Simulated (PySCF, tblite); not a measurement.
**C2H9FGeSi: geometry, infrared bands and NMR shifts**

Aim: predict the infrared bands and NMR shifts of C2H9FGeSi (`C[Si](C)(F)[GeH3]`).

Computed with tblite 0.8.0 and PySCF 2.14.0, with density-fitted response routines of our own, on a single molecule in the gas phase. Atoms count from 0, in the outputs and in this text.

## 1. The starting structure

14 atoms, charge 0, multiplicity 1; geometry from: force field or distance geometry start.

Bonds of the start (Å): C0–Si1 1.87, Si1–C2 1.84, Si1–F3 1.68, Si1–Ge4 2.33, C0–H5 1.13, C0–H6 1.12, C0–H7 1.11, C2–H8 1.12, C2–H9 1.10, C2–H10 1.12, Ge4–H11 1.55, Ge4–H12 1.55, Ge4–H13 1.56.

## 2. Geometry optimisation with GFN2-xTB

Job settings and geometry (Å):

```
{"job": {"kind": "relax", "xc": "GFN2-xTB", "basis": "xTB"}, "charge": 0, "multiplicity": 1}
C     -1.179000    -1.404900     0.365100
Si    -0.218700     0.123200    -0.122700
C     -0.822400     1.562000     0.861400
F     -0.486200     0.416100    -1.760300
Ge     2.073900    -0.209200     0.107800
H     -2.155300    -1.144100     0.872400
H     -1.489700    -1.959200    -0.552600
H     -0.591600    -2.107700     0.986500
H     -1.935900     1.617900     0.717600
H     -0.644300     1.505800     1.944300
H     -0.437900     2.501100     0.390800
H      2.728200    -0.551800    -1.260500
H      2.362300    -1.406600     1.054400
H      2.796000     1.057000     0.653500
```

Command:

```sh
$ OMP_NUM_THREADS=1 python probes_run.py task.json out
```

The driver reads the jobs from task.json and runs them one after another.

Output:

```text
step      E/eV     max force
  0    -470.62027    2.117
  1    -470.79781    0.654
  2    -470.85676    0.512
  3    -470.89524    0.544
  4    -470.92622    0.319
  5    -470.93496    0.234
  6    -470.94170    0.268
  7    -470.94820    0.278
  8    -470.95493    0.248
  9    -470.95919    0.209
 10    -470.96165    0.121
 11    -470.96334    0.122
 12    -470.96491    0.122
 13    -470.96600    0.077
 14    -470.96651    0.054
 15    -470.96680    0.047
 16    -470.96713    0.075
 17    -470.96757    0.091
 18    -470.96804    0.072
 19    -470.96837    0.035
 20    -470.96862    0.043
 21    -470.96892    0.062
 22    -470.96933    0.077
 23    -470.96974    0.059
 24    -470.97001    0.037
 25    -470.97019    0.034
 26    -470.97041    0.053
 27    -470.97072    0.067
 28    -470.97104    0.052
 29    -470.97123    0.030
 30    -470.97131    0.023
 31    -470.97137    0.022
 32    -470.97149    0.031
 33    -470.97165    0.041
 34    -470.97184    0.044
 35    -470.97202    0.039
 36    -470.97217    0.041
 37    -470.97230    0.035
 38    -470.97243    0.032
 39    -470.97255    0.027
 40    -470.97265    0.035
 41    -470.97272    0.030
 42    -470.97276    0.016
 43    -470.97280    0.015
 44    -470.97286    0.026
 45    -470.97295    0.045
 46    -470.97310    0.062
 47    -470.97337    0.073
 48    -470.97386    0.074
 49    -470.97467    0.138
 50    -470.97562    0.135
 51    -470.97639    0.068
 52    -470.97580    0.148
 53    -470.97716    0.047
 54    -470.97740    0.042
 55    -470.97800    0.048
 56    -470.97818    0.043
 57    -470.97865    0.042
 58    -470.97902    0.061
 59    -470.97992    0.125
 60    -470.98065    0.087
 61    -470.98095    0.076
 62    -470.98119    0.055
 63    -470.98131    0.032
 64    -470.98141    0.028
 65    -470.98164    0.053
 66    -470.98195    0.070
 67    -470.98233    0.063
 68    -470.98269    0.043
 69    -470.98298    0.035
 70    -470.98322    0.031
 71    -470.98348    0.034
 72    -470.98364    0.105
 73    -470.98371    0.090
 74    -470.98440    0.038
 75    -470.98483    0.040
 76    -470.98631    0.048
 77    -470.98643    0.031
 78    -470.98658    0.034
 79    -470.98672    0.032
 80    -470.98685    0.036
 81    -470.98695    0.024
 82    -470.98703    0.027
 83    -470.98713    0.026
 84    -470.98726    0.041
 85    -470.98741    0.042
 86    -470.98749    0.021
 87    -470.98752    0.012
 88    -470.98753    0.012
 89    -470.98755    0.015
 90    -470.98759    0.019
 91    -470.98763    0.015
 92    -470.98765    0.012
 93    -470.98766    0.008
```

Relaxation path: (not every step is listed)

```csv
step,energy from step 0 (eV),largest force (eV/Å)
0,0.0000,2.1167
1,-0.1775,0.6535
2,-0.2365,0.5119
3,-0.2750,0.5444
4,-0.3059,0.3194
5,-0.3147,0.2345
6,-0.3214,0.2677
7,-0.3279,0.2778
8,-0.3347,0.2484
16,-0.3469,0.0746
24,-0.3497,0.0372
32,-0.3512,0.0306
40,-0.3524,0.0352
48,-0.3536,0.0744
56,-0.3579,0.0428
64,-0.3611,0.0284
72,-0.3634,0.1046
80,-0.3666,0.0362
88,-0.3673,0.0121
89,-0.3673,0.0153
90,-0.3673,0.0187
91,-0.3674,0.0149
92,-0.3674,0.0119
93,-0.3674,0.0085
```

Close pairs (by a distance rule), those that changed most:

```csv
bond,before (Å),after (Å),change (Å)
Si1–F3,1.685,1.626,-0.059
Ge4–H11,1.555,1.497,-0.058
Ge4–H13,1.556,1.499,-0.057
Ge4–H12,1.553,1.499,-0.054
Si1–C2,1.845,1.897,+0.053
C0–H5,1.131,1.086,-0.044
C2–H8,1.124,1.086,-0.038
C2–H10,1.119,1.087,-0.032
```

The end geometry stands in the next job.

## 3. Harmonic vibrations with GFN2-xTB

Job settings and geometry (Å):

```
{"job": {"kind": "ir", "xc": "GFN2-xTB", "basis": "xTB"}, "charge": 0, "multiplicity": 1}
C     -1.239674    -1.466128     0.368838
Si    -0.258680     0.092569    -0.088211
C     -0.832709     1.617445     0.883994
F     -0.613631     0.394854    -1.645583
Ge     2.059458    -0.208351    -0.001416
H     -2.310087    -1.299309     0.288736
H     -0.983618    -2.288224    -0.294356
H     -1.027684    -1.783547     1.385494
H     -1.882033     1.830725     0.702525
H     -0.701128     1.477196     1.952734
H     -0.261780     2.495655     0.593798
H      2.743735    -0.377825    -1.321555
H      2.499720    -1.404540     0.787760
H      2.807433     0.919007     0.645102
```

Output:

```text
mode    cm-1     km/mol
  1      33.8      0.07
  2      85.5      0.03
  3      94.0      0.19
  4     108.1      1.12
  5     125.1      1.44
  6     168.4      3.30
  7     180.7     24.09
  8     205.5     24.87
  9     365.4     29.54
 10     385.3     35.41
 11     390.0     24.47
 12     676.3     83.44
 13     752.4      5.51
 14     758.7     80.30
 15     784.7      4.74
 16     798.5    766.93
 17     819.4     83.46
 18     842.9    102.54
 19     855.0     26.79
 20     888.0    147.21
 21     892.7    183.20
 22    1368.6     22.80
 23    1370.6     11.34
 24    1472.7      0.51
 25    1473.3      0.15
 26    1476.3      1.58
 27    1477.7      3.23
 28    1954.5    238.74
 29    2037.2    534.70
 30    2050.5    495.60
 31    3028.7     22.12
 32    3031.7     16.01
 33    3036.7      5.47
 34    3040.6      2.62
 35    3040.9     38.29
 36    3043.2     32.81
```

The strongest bands and the atoms that carry them (share of the mass-weighted mode):

```csv
cm⁻¹,km/mol,atoms
798,766.9,"H11 24 %, H12 23 %, H13 23 %"
819,83.5,"Si1 27 %, H6 19 %, H10 19 %, C2 13 %"
843,102.5,"Si1 20 %, H10 12 %, H9 12 %, H6 12 %"
888,147.2,"H11 48 %, H12 29 %, H13 19 %"
893,183.2,"H13 46 %, H12 35 %, H11 14 %"
1954,238.7,"H13 38 %, H12 36 %, H11 25 %"
2037,534.7,"H13 51 %, H12 47 %"
2050,495.6,"H11 73 %, H12 16 %"
```

## 4. Shielding tensors: PBE0/pcSseg-1

The job, as its differences from that of step 3:

```diff
@@ -1,2 +1,2 @@
-{"job": {"kind": "ir", "xc": "GFN2-xTB", "basis": "xTB"}, "charge": 0, "multiplicity": 1}
+{"job": {"kind": "nmr", "xc": "PBE0", "basis": "pcSseg-1"}, "charge": 0, "multiplicity": 1}
 C     -1.239674    -1.466128     0.368838
```

Level: GIAO PBE0/pcSseg-1 NMR shielding, non-relativistic, gas phase.

Output:

```text
coarse grid: 51736 points
cycle   1  E = -2547.1049008427  dE = -5.121e-01  |g| = 1.033e+00  |ddm| = 3.338e+00
cycle   2  E = -2547.0275859281  dE =  7.731e-02  |g| = 1.207e+00  |ddm| = 1.425e+00
cycle   3  E = -2547.2127773810  dE = -1.852e-01  |g| = 1.670e-01  |ddm| = 9.758e-01
cycle   4  E = -2547.2164449333  dE = -3.668e-03  |g| = 5.559e-02  |ddm| = 1.504e-01
cycle   5  E = -2547.2169054176  dE = -4.605e-04  |g| = 6.599e-03  |ddm| = 4.468e-02
cycle   6  E = -2547.2169164204  dE = -1.100e-05  |g| = 1.125e-03  |ddm| = 9.785e-03
cycle   7  E = -2547.2169166917  dE = -2.713e-07  |g| = 4.337e-04  |ddm| = 1.691e-03
final grid: 107336 points
cycle   8  E = -2547.2169694963  dE = -1.283e-08  |g| = 4.632e-04  |ddm| = 1.119e-03
cycle   9  E = -2547.2169694836  dE =  1.263e-08  |g| = 5.172e-04  |ddm| = 7.864e-04
cycle  10  E = -2547.2169695438  dE = -6.017e-08  |g| = 4.449e-05  |ddm| = 4.187e-04
cycle  11  E = -2547.2169695441  dE = -3.297e-10  |g| = 5.844e-06  |ddm| = 3.706e-05
converged SCF energy = -2547.2169695441

GIAO shielding tensors (ppm)
atom      isotropic    diamagn.    paramagn.     s11        s22        s33       span
  0 C      181.746     255.919     -74.173    168.707    183.758    192.773     24.067
  1 Si     300.798     877.782    -576.984    270.943    274.613    356.837     85.894
  2 C      181.398     255.879     -74.481    170.035    181.199    192.959     22.924
  3 F      365.634     470.266    -104.631    344.964    367.093    384.845     39.882
  4 Ge    1719.679    2759.508   -1039.830   1693.923   1707.060   1758.053     64.131
  5 H       31.007      30.313       0.694     26.601     28.370     38.051     11.450
  6 H       30.954      30.862       0.091     26.679     28.947     37.235     10.555
  7 H       31.715      31.218       0.497     27.922     29.187     38.037     10.115
  8 H       31.026      30.216       0.810     26.662     28.242     38.175     11.512
  9 H       31.688      31.129       0.559     28.099     29.031     37.933      9.834
 10 H       30.950      30.850       0.099     26.493     29.223     37.134     10.641
 11 H       28.587      30.215      -1.627     22.109     22.843     40.809     18.700
 12 H       28.830      30.556      -1.726     22.118     23.683     40.689     18.571
 13 H       28.780      30.505      -1.724     21.996     23.700     40.645     18.648
```

Run time: 47 s. Hardware: 1 thread of Arm Neoverse N1, shared host; peak memory 0.82 GiB.

Shifts follow as δ = σ(reference) − σ, with reference shieldings (ppm) from runs at the same level and on the same kind of geometry: 1H TMS 31.72, 13C TMS 186.9, 29Si TMS 349.2, 19F CFCl3 170.9, 73Ge GeMe4 1331. The references are single molecules in the gas phase, so shifts against H2O, NH3, PH3, H3PO4 or CFCl3 are not on the usual liquid scales and can be off by tens of ppm. Atoms listed in one row are averaged.

```csv
atoms,environment,σ (ppm),δ (ppm)
"C0, C2",methyl carbon bonded to Si,181.6,5.4
"H11, H12, H13",hydrogen on a germanium bonded to Si,28.73,2.98
"H5, H6, H7, H8, H9, H10",hydrogen on a methyl carbon bonded to Si,31.22,0.49
Si1,"silicon bonded to 2 C, F, Ge",300.8,48.4
F3,fluorine bonded to Si,365.6,-194.7
Ge4,"germanium bonded to Si, 3 H",1720,-389
```

Charges from the same density, by scheme (e):

```csv
atoms,Mulliken,IAO,Hirshfeld,ESP fit
"C0, C2",-0.64,-0.73,-0.22,-0.74
Si1,1.09,1.12,0.40,0.96
F3,-0.42,-0.54,-0.21,-0.38
Ge4,-0.26,0.12,0.18,-0.12
```

Mayer bond orders: C0–Si1 0.95, Si1–C2 0.95, Si1–F3 0.94, Si1–Ge4 0.84.

The fields below are evaluated on a grid from the run's orbitals.

Frontier orbitals at PBE0/pcSseg-1, with the share of their density that lies nearest to each atom:

```csv
orbital,energy (eV),lies on
HOMO,-8.20,Ge4 26 %; Si1 24 %; F3 8 %
LUMO,0.00,Si1 27 %; Ge4 17 %; H11 15 %
```

ELF in a plane through or near 7 of the atoms.

Ten even steps from '0' (0.00) to '9' (1.00):
```
0000000000000000000000000000
0000000000000000000000000000
0000000000000000000000000000
0000000000000278630000000000
0000000000000899971100000000
0000000000000799974673000000
0000000111000267349999100000
0000001232211266139999200000
0000134311466459876895000000
0000144276178161541000000000
0000123266288151430000000000
0000025522566469875661000000
0000159985211376259998000000
0000159995000387159998000000
0000015641001999856883000000
0000000000003999841210000000
0000000000000698410000000000
0000000000000000000000000000
0000000000000000000000000000
0000000000000000000000000000
```
The map spans 11.2 Å across and 10.1 Å up, centred on the molecule. Atoms in the plane (x, y in Å): C0 (1.1, 1.6), C2 (1.0, -1.6), Ge4 (-2.1, 0.0), H5 (2.2, 1.5), H6 (0.7, 2.4), H8 (2.1, -1.7), H10 (0.5, -2.5).

log10 of the density (e/Å³) in the same plane.

Values, 10 rows by 14 columns:
```
-4.0 -4.0 -4.0 -4.0 -4.0 -4.0 -4.0 -4.0 -4.0 -4.0 -4.0 -4.0 -4.0 -4.0
-4.0 -4.0 -4.0 -4.0 -4.0 -4.0 -3.6 -2.8 -2.6 -3.0 -3.7 -4.0 -4.0 -4.0
-4.0 -4.0 -3.6 -3.0 -2.8 -2.9 -2.1 -0.8 -0.6 -1.3 -2.0 -3.2 -4.0 -4.0
-4.0 -3.2 -2.5 -1.8 -1.5 -1.7 -1.6 -0.4  0.3  0.1 -0.7 -2.4 -3.8 -4.0
-3.9 -2.6 -1.7 -0.7 -0.1 -0.5 -0.6 -0.2 -0.1 -0.4 -1.2 -2.6 -3.9 -4.0
-3.8 -2.6 -1.7 -0.5  1.5  0.0 -0.2  1.0 -0.5 -1.2 -2.1 -3.2 -4.0 -4.0
-4.0 -2.9 -2.0 -0.9 -0.6 -1.2 -1.2 -0.3  0.6  0.1 -0.9 -2.5 -4.0 -4.0
-4.0 -3.7 -2.8 -2.0 -1.9 -2.3 -1.6  0.0 -0.1 -0.6 -1.4 -2.8 -4.0 -4.0
-4.0 -4.0 -4.0 -3.5 -3.4 -3.4 -2.5 -1.5 -1.6 -2.1 -2.8 -3.9 -4.0 -4.0
-4.0 -4.0 -4.0 -4.0 -4.0 -4.0 -4.0 -3.5 -3.5 -3.8 -4.0 -4.0 -4.0 -4.0
```
The map spans 11.2 Å across and 10.1 Å up, centred on the molecule. Atoms in the plane (x, y in Å): C0 (1.1, 1.6), C2 (1.0, -1.6), Ge4 (-2.1, 0.0), H5 (2.2, 1.5), H6 (0.7, 2.4), H8 (2.1, -1.7), H10 (0.5, -2.5).

On the surface of density 0.002 e/bohr³ the electrostatic potential runs from -1.16 V near F3 to 1.26 V near H9.

## 5. Outcome

| quantity | value |
| --- | --- |
| strongest single infrared mode (GFN2-xTB) | 798 cm⁻¹, 767 km/mol |
| zero-point energy (GFN2-xTB) | 61.6 kcal/mol |
| 13C shifts against TMS (PBE0/pcSseg-1, means over atoms taken as alike) | 5.4 ppm |
| 1H shifts against TMS (PBE0/pcSseg-1, means over atoms taken as alike) | 2.98, 0.49 ppm |
| 29Si shifts against TMS (PBE0/pcSseg-1) | 48.4 ppm |
| 19F shifts against CFCl3 (PBE0/pcSseg-1) | -194.7 ppm |
| 73Ge shifts against GeMe4 (PBE0/pcSseg-1) | -389 ppm |
| surface potential, least and greatest | -1.16 V and 1.26 V |

**Reading.** Relaxing lowered the energy by 0.367 eV in 93 steps; the close pair that moved most is Si1–F3, from 1.685 to 1.626 Å. No mode is imaginary among the 36: a minimum at this level. The strongest single mode, at 798 cm⁻¹, has its largest shares on H11, H12 and H13 (the list is cut at 3 atoms). GFN2-xTB is a fitted tight-binding method: band positions and strengths are rough. Its intensities can rank the bands wrongly. At PBE0/pcSseg-1: The largest span, 86 ppm, is at Si1, where the paramagnetic term is -577 ppm. Spin-orbit coupling is left out, which matters for shieldings and couplings at and beside the heavy atoms.
